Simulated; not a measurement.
**MoSe2 (2H monolayer type, one sheet): optics runs under varied settings**

Aim: run 2 optics inputs for MoSe2 (2H monolayer type, one sheet) as typed, and read from each log whether it ends well.

Computed with an electronic-structure code (plane waves, PAW; the settings change from run to run, as each input shows, unless a step's input says otherwise).

2 further runs of the same task are left out: 2 that didn't finish.

## (1) The structure to begin with

It takes space group P-6m2 (No. 187, hexagonal). Conventional cell: a = 3.319 Å, b = 3.319 Å, c = 30.978 Å, α = 90.00°, β = 90.00°, γ = 120.00°. Around Mo (site symmetry -6m2) lie 6 Se at 2.53 Å. Se (site symmetry 3m) is surrounded by 3 Mo at 2.53 Å.

Coordinates:

```
Mo Se
1.0
     3.31893    0.00000    0.00000
    -1.65946    2.87427    0.00000
     0.00000    0.00000   30.97772
Mo Se
1 2
Direct
  0.33333 0.66667 0.29053
  0.66667 0.33333 0.34390
  0.66667 0.33333 0.23716
```

Cell and atoms come from an earlier r2SCAN relaxation. No spin polarisation is used; should the compound be magnetic, its bands and low-energy spectrum would differ. The cell holds one sheet and vacuum, and is periodic in the plane alone; ε, where given, is a mean over the whole height of the cell, so ε₂ and ε₁ − 1 scale inversely with that height and aren't the sheet's own values.

For scale, an earlier run with the standard settings (PBE, 12×12×1, gaussian width 0.1 eV, scissors 0 eV) gave ε∞ 4.42 (xx, yy), 2.68 (zz); tallest peak of ε₂: 9.0 at 2.45 eV.

## (2) Input 1

File input.yaml:

```yaml
crystal:
  lattice:
    - [3.3189261268, 0.0, 0.0]
    - [-1.6594630634, 2.8742743391, 0.0]
    - [0.0, 0.0, 30.9777226384]
  atoms:
    - { symbol: Mo, position: [0.3333333333, 0.6666666667, 0.2905313636] }
    - { symbol: Se, position: [0.6666666667, 0.3333333333, 0.3439030858] }
    - { symbol: Se, position: [0.6666666667, 0.3333333333, 0.2371596415] }
  periodic: [true, true, false]
kpoints:
  mp_grid: { grid: [12, 12, 1] }
hamiltonian:
  xc: pbe
scf:
  occupations: { method: fixed }
output:
  optics:
    e_range: [0, 20]
    de: 0.2
    sigma: -0.1
    scissors: 0
    scheme: fermi_dirac
    bands: auto
```

Launch:

```sh
$ dft run input.yaml --threads 4 --pin off --max-ram 5529MiB --backend cpu --events-out ev --progress --plain --runs-dir out
```

Standard output:

```text
Error: invalid value for `output.optics.sigma`: must be finite and > 0; got -0.1 eV
```

Wall time 0.06 s (4 threads of Arm Neoverse V1, shared host); peak memory 0.077 GiB.

Diagnosis: Refused before any calculation. The broadening is negative. Cure: type a small positive width, such as 0.1 eV.

## (3) Input 2

input.yaml: that of step 2 with these lines changed.

```diff
@@ -18,6 +18,6 @@
   optics:
-    e_range: [0, 20]
-    de: 0.2
-    sigma: -0.1
-    scissors: 0
+    e_range: [2, 20]
+    de: 0.05
+    sigma: 0.4
+    scissors: 0.6
     scheme: fermi_dirac
```

Launch:

```sh
$ dft run input.yaml --threads 4 --pin off --max-ram 5529MiB --backend cpu --events-out ev --progress --plain --runs-dir out
```

Standard output:

```text
Warning: RAYON_NUM_THREADS=4 ignored (pool sized by the plan → 4); use --threads N
Engine: dft, aarch64-unknown-linux-gnu
Pseudopotentials: kind: paw
Pseudopotential: Mo, paw, valence charge 14, recommended cutoff 420 eV (normal), Mo.paw
Pseudopotential: Se, paw, valence charge 16, recommended cutoff 420 eV (normal), Se.paw
Functional definition: PBE
  parameter kappa = 0.804
  parameter beta = 0.06672455060314922
  exchange = pbe_x(kappa = kappa, mu = beta*pi^2/3)
  correlation = pbe_c(beta = beta)
Crystal: 3 atoms, lattice volume = 295.512 Å³
Basis set: ecut = 420 eV, 5875 PW (Γ)
Bands: 28, of which v1, the nominal top of the filled ones, is band 23 counted from 1 (22 counted from 0)
Symmetry: 12 space group operations
Space group: P-6m2 (ITA 187), of the structure as read, at distance tolerance 6.7e-5 Å
k-points: 19 of 144 (time reversal used)
Non-local potential: Mo, projectors of the file, l = 0: 3, l = 1: 2, l = 2: 2, l = 3: 1
Non-local potential: Se, projectors of the file, l = 0: 2, l = 1: 2, l = 2: 3, l = 3: 1
PAW form: soft (Blöchl's): semilocal exchange-correlation on the pseudo side does not see the compensation charge
PAW one-centre angular grid: Mo, 590 points (default); XC on 64 Gauss nodes
PAW one-centre angular grid: Se, 590 points (default); XC on 64 Gauss nodes
Initial density: superposition of atomic densities (neutral atoms: chi_scale 0, normalization atom), corrected by the library's trained network
Initial wavefunctions: pseudopotential atomic-orbital guess
Functional: x = pbe(κ = 0.804, μ = 0.2195149727645171), c = pbe(β = 0.06672455060314922)
SCF iter   1: F=—  HF=-15896.217276 eV  |F-HF|=—  |Δ(HF+E_count)|=         —  Δρ=2.20e-3  dr2=4.39e-3  ethr=1.77e-3  ⟨swp⟩=7.2  Hψ=2407  notcnv=0  defer=55
preconditioner: auto → Resta (q_TF=auto, 2.001 Å⁻¹)  ε∞=2.2  [insulator: Δε(μ)=1.436 eV  Ē_g=8.369 eV  n_scr=18 (ndim 8)  ℏωp=9.2 eV  f_vac=0.772  ε∞_Penn≈2.2  vacuum switching on, ρ_ref=5.1e-3 e/Å³]
SCF iter   2: F=—  HF=-15896.220334 eV  |F-HF|=—  |Δ(HF+E_count)|=   3.06e-3  Δρ=1.28e-3  dr2=2.87e-3  ethr=9.54e-6  ⟨swp⟩=4.2  Hψ=1537  notcnv=0  defer=57
SCF iter   3: F=—  HF=-15896.222817 eV  |F-HF|=—  |Δ(HF+E_count)|=   2.48e-3  Δρ=9.72e-4  dr2=6.04e-3  ethr=6.24e-6  ⟨swp⟩=3.2  Hψ=862  notcnv=0  defer=57
SCF iter   4: F=—  HF=-15896.222596 eV  |F-HF|=—  |Δ(HF+E_count)|=   2.21e-4  Δρ=8.41e-5  dr2=7.44e-6  ethr=6.24e-6  ⟨swp⟩=2.9  Hψ=785  notcnv=0  defer=57
SCF iter   5: F=—  HF=-15896.222609 eV  |F-HF|=—  |Δ(HF+E_count)|=   1.26e-5  Δρ=3.00e-5  dr2=1.16e-6  ethr=1.62e-8  ⟨swp⟩=4.0  Hψ=1272  notcnv=0  defer=57
SCF iter   6: F=—  HF=-15896.222606 eV  |F-HF|=—  |Δ(HF+E_count)|=   3.60e-6  Δρ=7.64e-6  dr2=1.71e-7  ethr=2.53e-9  ⟨swp⟩=3.1  Hψ=1125  notcnv=0  defer=57
SCF iter   7: F=—  HF=-15896.222606 eV  |F-HF|=—  |Δ(HF+E_count)|=   3.31e-7  Δρ=2.47e-6  dr2=1.33e-8  ethr=3.72e-10  ⟨swp⟩=3.3  Hψ=1179  notcnv=0  defer=57
SCF iter   8: F=—  HF=-15896.222606 eV  |F-HF|=—  |Δ(HF+E_count)|=   2.32e-8  Δρ=4.96e-7  dr2=6.99e-10  ethr=2.90e-11  ⟨swp⟩=3.4  Hψ=1069  notcnv=0  defer=57
SCF iter   9: F=—  HF=-15896.222606 eV  |F-HF|=—  |Δ(HF+E_count)|=   1.35e-9  Δρ=1.10e-7  dr2=4.88e-11  ethr=1.52e-12  ⟨swp⟩=3.1  Hψ=1105  notcnv=0  defer=57
SCF iter  10: F=-15896.222606 eV  HF=-15896.222606 eV  |F-HF|=1.27e-11  |Δ(HF+E_count)|=  1.73e-10  Δρ=3.66e-8  dr2=6.91e-12  ethr=1.00e-12  ⟨swp⟩=19.6  Hψ=3152  notcnv=0
SCF 1 converged in 10 iterations: F = -15896.222606 eV  dr2 = 6.91e-12
NSCF: frozen V_eff on 19 k-points
Optics k sum: 0 of 19 k-points
[...]
```

It took 2.1 min on 4 threads of Arm Neoverse V1, shared host.

The run hit its time limit.

## (4) Summary

```tsv
input	settings	ended	fault	time
1	PBE, 12×12×1, fermi-dirac width -0.1 eV, scissors 0 eV	refused	the broadening is negative	0.06 s
2	PBE, 12×12×1, fermi-dirac width 0.4 eV, scissors 0.6 eV	out of time		2.1 min
```

**Reading.** 1 refused, 1 out of time. No run passed without a fault or warning, so no result is quoted.
